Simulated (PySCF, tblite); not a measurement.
**C4H10GeOSi2: geometry, infrared bands and NMR shifts**

What infrared bands and NMR shifts should C4H10GeOSi2 (`CC1=[C](C=O)[GeH2][SiH2][SiH2]1`) show?

The runs use tblite 0.8.0 and PySCF 2.14.0, with density-fitted response routines of our own; the level of theory stands in each step. All values are computed, except where a source is named. Atoms count from 0, in the outputs and in this text.

**1. The starting structure**

18 atoms, charge 0, multiplicity 1; geometry from: force field or distance geometry start.

Bonds of the start (Å): C0–C1 1.52, C1–C2 1.34, C2–C3 1.48, C3–O4 1.25, C2–Ge5 1.95, Ge5–Si6 2.27, Si6–Si7 2.20, Si7–C1 1.86, C0–H8 1.11, C0–H9 1.10, C0–H10 1.11, C3–H11 1.08, Ge5–H12 1.56, Ge5–H13 1.55, Si6–H14 1.47, Si6–H15 1.49, Si7–H16 1.47, Si7–H17 1.47.

**2. Relaxing the molecule with GFN2-xTB**

The job: settings as JSON, then the geometry in Å.

```
{"job": {"kind": "relax", "xc": "GFN2-xTB", "basis": "xTB"}, "charge": 0, "multiplicity": 1}
C      2.314900    -0.325200    -0.118100
C      0.800600    -0.222400    -0.077100
C      0.170800     0.930500     0.205500
C      0.880800     2.205600     0.459800
O      0.244300     3.254800     0.722300
Ge    -1.779700     0.964300     0.243300
Si    -2.275800    -1.200100    -0.228500
Si    -0.155600    -1.782600    -0.390300
H      2.741600    -0.044500     0.868200
H      2.633300    -1.357000    -0.348000
H      2.699700     0.349600    -0.907400
H      1.958000     2.238600     0.459000
H     -2.283100     1.354300     1.669300
H     -2.321800     1.908400    -0.854900
H     -2.987000    -1.319200    -1.505600
H     -2.940300    -1.862300     0.922700
H      0.123900    -2.277000    -1.746600
H      0.166800    -2.809500     0.614700
```

Launch:

```
$ OMP_NUM_THREADS=1 python probes_run.py task.json out
```

One launch serves the whole session: the jobs run in the order shown.

What it wrote:

```text
step      E/eV     max force
  0    -626.62183    3.200
  1    -626.80087    3.286
  2    -626.90015    0.508
  3    -626.92950    0.457
  4    -626.99758    0.646
  5    -627.03803    0.686
  6    -627.10308    0.552
  7    -627.13679    0.448
  8    -627.16405    0.341
  9    -627.18077    0.403
 10    -627.19056    0.275
 11    -627.19628    0.134
 12    -627.19933    0.108
 13    -627.20129    0.109
 14    -627.20264    0.097
 15    -627.20362    0.094
 16    -627.20465    0.089
 17    -627.20587    0.081
 18    -627.20695    0.070
 19    -627.20759    0.058
 20    -627.20793    0.048
 21    -627.20822    0.043
 22    -627.20851    0.041
 23    -627.20867    0.026
 24    -627.20874    0.017
 25    -627.20877    0.012
 26    -627.20881    0.014
 27    -627.20884    0.018
 28    -627.20887    0.017
 29    -627.20890    0.015
 30    -627.20893    0.014
 31    -627.20896    0.011
 32    -627.20897    0.008
```

Relaxation path:

```
step  energy from step 0 (eV)  largest force (eV/Å)
   0                   0.0000                3.2000
   1                  -0.1790                3.2857
   2                  -0.2783                0.5077
   3                  -0.3077                0.4572
   4                  -0.3757                0.6455
   5                  -0.4162                0.6863
   6                  -0.4812                0.5522
   7                  -0.5150                0.4482
   8                  -0.5422                0.3407
   9                  -0.5589                0.4032
  10                  -0.5687                0.2750
  11                  -0.5744                0.1341
  12                  -0.5775                0.1080
  13                  -0.5795                0.1087
  14                  -0.5808                0.0965
  15                  -0.5818                0.0937
  16                  -0.5828                0.0888
  17                  -0.5840                0.0813
  18                  -0.5851                0.0702
  19                  -0.5858                0.0584
  20                  -0.5861                0.0479
  21                  -0.5864                0.0430
  22                  -0.5867                0.0406
  23                  -0.5868                0.0260
  24                  -0.5869                0.0173
  25                  -0.5869                0.0118
  26                  -0.5870                0.0141
  27                  -0.5870                0.0177
  28                  -0.5870                0.0173
  29                  -0.5871                0.0151
  30                  -0.5871                0.0136
  31                  -0.5871                0.0106
  32                  -0.5871                0.0077
```

Distances of close pairs at the start and the end, largest changes first:

```csv
bond,before (Å),after (Å),change (Å)
Si6–Si7,2.205,2.319,+0.115
Ge5–Si6,2.270,2.346,+0.076
Ge5–H12,1.562,1.504,-0.058
C1–Si7,1.857,1.912,+0.055
C3–O4,1.255,1.212,-0.043
Ge5–H13,1.546,1.504,-0.042
C2–Ge5,1.951,1.985,+0.033
C2–C3,1.481,1.448,-0.033
```

The next job starts from the end point, and lists it.

**3. Vibrational analysis with GFN2-xTB**

The job: settings as JSON, then the geometry in Å.

```
{"job": {"kind": "ir", "xc": "GFN2-xTB", "basis": "xTB"}, "charge": 0, "multiplicity": 1}
C      2.316812    -0.334288    -0.119778
C      0.818603    -0.258361    -0.073506
C      0.152035     0.882187     0.192188
C      0.778622     2.159458     0.463275
O      0.114635     3.145939     0.695525
Ge    -1.824902     1.039443     0.264770
Si    -2.339216    -1.197934    -0.220134
Si    -0.131532    -1.881826    -0.415400
H      2.748515    -0.044893     0.838131
H      2.643807    -1.345996    -0.349059
H      2.715001     0.334331    -0.882860
H      1.882843     2.218945     0.452894
H     -2.181471     1.599922     1.614221
H     -2.225457     2.113202    -0.709493
H     -3.130254    -1.365887    -1.441561
H     -3.084937    -1.872415     0.845264
H      0.346559    -2.338151    -1.729892
H      0.391577    -2.847358     0.563757
```

What it wrote:

```text
mode    cm-1     km/mol
  1      44.5      0.29
  2      49.4      0.33
  3      82.8      2.09
  4      93.6      5.97
  5     164.5     21.76
  6     191.4      0.88
  7     235.5      0.05
  8     275.1      3.22
  9     308.2      9.89
 10     311.1     28.39
 11     322.5     31.52
 12     366.5      4.47
 13     404.4      0.83
 14     427.9      4.71
 15     429.4     13.69
 16     465.1      9.34
 17     512.8      2.15
 18     514.9    206.66
 19     565.3    108.91
 20     581.9     26.09
 21     627.3     10.36
 22     645.9     93.63
 23     673.5    552.52
 24     768.9     17.17
 25     784.5    169.97
 26     807.3    276.52
 27     857.3    137.66
 28     893.6     10.00
 29     983.9      0.28
 30    1042.8     29.12
 31    1089.7     60.13
 32    1189.6     42.16
 33    1352.5     35.64
 34    1390.0      8.43
 35    1485.2      3.08
 36    1486.2      3.52
 37    1585.5    123.48
 38    1697.2    280.16
 39    1926.4    315.92
 40    1989.7    423.27
 41    2168.8    258.33
 42    2181.5    178.32
 43    2221.6    193.42
 44    2224.3    582.99
 45    2769.9    162.39
 46    2996.5     15.46
 47    3004.3     14.95
 48    3029.8     14.98
```

Which atoms move in the most intense modes:

```csv
cm⁻¹,km/mol,atoms
515,206.7,"H13 17 %, H12 17 %, H15 17 %, H14 15 %"
674,552.5,"H17 30 %, H16 30 %, Si7 12 %, H13 10 %"
807,276.5,"H15 25 %, H14 25 %, H16 20 %, H17 20 %"
1697,280.2,"C3 58 %, O4 39 %"
1926,315.9,"H13 50 %, H12 49 %"
1990,423.3,"H12 50 %, H13 49 %"
2169,258.3,"H16 46 %, H17 46 %"
2224,583.0,"H14 61 %, H15 31 %"
```

**4. Nuclear shieldings: PBE0/pcSseg-1**

The job, as its differences from that of step 3:

```diff
@@ -1,2 +1,2 @@
-{"job": {"kind": "ir", "xc": "GFN2-xTB", "basis": "xTB"}, "charge": 0, "multiplicity": 1}
+{"job": {"kind": "nmr", "xc": "PBE0", "basis": "pcSseg-1"}, "charge": 0, "multiplicity": 1}
 C      2.316812    -0.334288    -0.119778
```

With the program's defaults for keys left out, this is: GIAO PBE0/pcSseg-1 NMR shielding, non-relativistic, gas phase.

What it wrote:

```text
coarse grid: 70864 points
cycle   1  E = -2888.4289336097  dE =  2.856e-01  |g| = 1.120e+00  |ddm| = 4.159e+00
cycle   2  E = -2887.9999262628  dE =  4.290e-01  |g| = 1.792e+00  |ddm| = 3.284e+00
cycle   3  E = -2888.5454465011  dE = -5.455e-01  |g| = 4.597e-01  |ddm| = 2.942e+00
cycle   4  E = -2888.5842888063  dE = -3.884e-02  |g| = 9.756e-02  |ddm| = 5.010e-01
cycle   5  E = -2888.5857375653  dE = -1.449e-03  |g| = 3.644e-02  |ddm| = 1.302e-01
cycle   6  E = -2888.5860615830  dE = -3.240e-04  |g| = 1.354e-02  |ddm| = 4.651e-02
cycle   7  E = -2888.5861022305  dE = -4.065e-05  |g| = 4.131e-03  |ddm| = 1.536e-02
cycle   8  E = -2888.5861063005  dE = -4.070e-06  |g| = 1.134e-03  |ddm| = 5.220e-03
final grid: 146656 points
cycle   9  E = -2888.5860261337  dE =  6.905e-07  |g| = 2.179e-03  |ddm| = 4.183e-03
cycle  10  E = -2888.5860225815  dE =  3.552e-06  |g| = 4.598e-03  |ddm| = 6.890e-03
cycle  11  E = -2888.5860271580  dE = -4.577e-06  |g| = 3.278e-04  |ddm| = 4.755e-03
cycle  12  E = -2888.5860271832  dE = -2.514e-08  |g| = 3.948e-05  |ddm| = 4.472e-04
cycle  13  E = -2888.5860271835  dE = -2.760e-10  |g| = 1.680e-05  |ddm| = 4.767e-05
converged SCF energy = -2888.5860271835

GIAO shielding tensors (ppm)
atom      isotropic    diamagn.    paramagn.     s11        s22        s33       span
  0 C      166.384     247.480     -81.097    146.436    168.821    183.894     37.457
  1 C        5.372     261.178    -255.806   -105.546    -45.123    166.784    272.329
  2 C       22.533     264.784    -242.251    -60.183     10.080    117.701    177.883
  3 C       -7.494     247.149    -254.643    -92.865    -30.278    100.663    193.528
  4 O     -385.053     399.858    -784.911  -1074.605   -417.300    336.746   1411.351
  5 Ge    1533.258    2757.683   -1224.425   1366.930   1559.979   1672.864    305.934
  6 Si     481.816     881.538    -399.722    461.095    491.381    492.971     31.875
  7 Si     387.871     882.425    -494.554    277.841    407.769    478.004    200.162
  8 H       28.864      29.775      -0.911     24.440     27.199     34.952     10.512
  9 H       29.297      29.708      -0.411     24.249     30.226     33.417      9.168
 10 H       28.865      29.769      -0.904     24.445     27.195     34.955     10.510
 11 H       21.156      30.127      -8.971     18.489     21.403     23.577      5.087
 12 H       27.037      30.374      -3.337     20.182     22.019     38.911     18.729
 13 H       27.042      30.374      -3.332     20.195     22.020     38.911     18.716
 14 H       28.506      29.004      -0.498     24.581     25.348     35.590     11.009
 15 H       28.505      29.002      -0.498     24.579     25.346     35.588     11.009
 16 H       26.931      29.794      -2.863     23.079     25.650     32.065      8.985
 17 H       26.933      29.796      -2.863     23.080     25.651     32.067      8.987
```

Wall time 59 s (1 thread of Arm Neoverse V1, shared host); peak memory 0.96 GiB.

Shifts follow as δ = σ(reference) − σ, with reference shieldings (ppm) from runs at the same level and on the same kind of geometry: ¹H TMS 31.72, ¹³C TMS 186.9, ²⁹Si TMS 349.2, ¹⁷O H2O 336.1, ⁷³Ge GeMe4 1331. The references are single molecules in the gas phase, so shifts against H2O, NH3, PH3, H3PO4 or CFCl3 are not on the usual liquid scales and can be off by tens of ppm. Atoms listed in one row are averaged.

```csv
atoms,environment,σ (ppm),δ (ppm)
C3,aldehyde carbonyl carbon,-7.5,194.4
C1,β carbon of a C=C–C=O unit,5.4,181.6
C2,α carbon of a C=C–C=O unit,22.5,164.4
C0,allylic methyl carbon,166.4,20.5
H11,hydrogen on an aldehyde carbonyl carbon,21.16,10.56
"H16, H17","hydrogen on a silicon bonded to C, Si, in a 5-membered ring",26.93,4.79
"H12, H13","hydrogen on a germanium bonded to C, Si, in a 5-membered ring",27.04,4.68
"H14, H15","hydrogen on a silicon bonded to Ge, Si, in a 5-membered ring",28.51,3.21
"H8, H9, H10",hydrogen on an allylic methyl carbon,29.01,2.71
O4,aldehyde oxygen,-385.1,721.1
Ge5,"germanium bonded to C, Si, 2 H, in a 5-membered ring",1533,-202
Si7,"silicon bonded to C, Si, 2 H, in a 5-membered ring",387.9,-38.7
Si6,"silicon bonded to Ge, Si, 2 H, in a 5-membered ring",481.8,-132.7
```

The run also stored atomic charges by several schemes (e):

```
atoms  Mulliken    IAO  Hirshfeld  ESP fit
   C0     -0.19  -0.43      -0.12    -0.52
   C1     -0.44  -0.18      -0.05     0.09
   C2     -0.53  -0.28      -0.11    -0.26
   C3      0.35   0.24       0.11     0.50
   O4     -0.37  -0.40      -0.21    -0.45
  Ge5      0.20   0.35       0.22     0.08
  Si6      0.12   0.14       0.15     0.09
  Si7      0.43   0.44       0.23     0.21
```

Mayer bond orders: C0–C1 1.08, C1–C2 1.75, C2–C3 1.03, C3–O4 1.93, C2–Ge5 0.81, Ge5–Si6 0.89, Si6–Si7 0.89, Si7–C1 0.84.

Ring of atoms C1, C2, Ge5, Si6, Si7: NICS(0) -2.4, NICS(1) -3.1, NICS(1)zz 1.2 ppm (means of both faces).

**5. Outcome**

| quantity | value |
| --- | --- |
| strongest single infrared mode (GFN2-xTB) | 2224 cm⁻¹, 583 km/mol |
| zero-point energy (GFN2-xTB) | 71.8 kcal/mol |
| ¹³C shifts against TMS (PBE0/pcSseg-1) | 194.4, 181.6, 164.4, 20.5 ppm |
| ¹H shifts against TMS (PBE0/pcSseg-1, means over atoms taken as alike) | 10.56, 4.79, 4.68, 3.21, 2.71 ppm |
| ¹⁷O shifts against H2O (PBE0/pcSseg-1) | 721.1 ppm |
| ⁷³Ge shifts against GeMe4 (PBE0/pcSseg-1) | -202 ppm |
| ²⁹Si shifts against TMS (PBE0/pcSseg-1) | -38.7, -132.7 ppm |

Over 32 steps the energy fell by 0.587 eV; of the close pairs, Si6–Si7 changed most, 2.205 to 2.319 Å. No mode is imaginary among the 48: a minimum at this level. Unscaled tight-binding wavenumbers are off by several per cent, some by more. Its intensities can rank the bands wrongly. The most deshielded carbon is C3 (aldehyde carbonyl carbon), at 194.4 ppm: the double bond to the heteroatom, with no lone-pair donor beside it, deshields it most. H11 (hydrogen on an aldehyde carbonyl carbon) lies farthest downfield among hydrogen, at 10.56 ppm; the C=O anisotropy and electron withdrawal place aldehyde protons far downfield. At PBE0/pcSseg-1: The widest tensor belongs to O4: span 1411 ppm, with a paramagnetic part of -785 ppm. Spin-orbit coupling is left out, which matters for shieldings and couplings at and beside the heavy atoms.
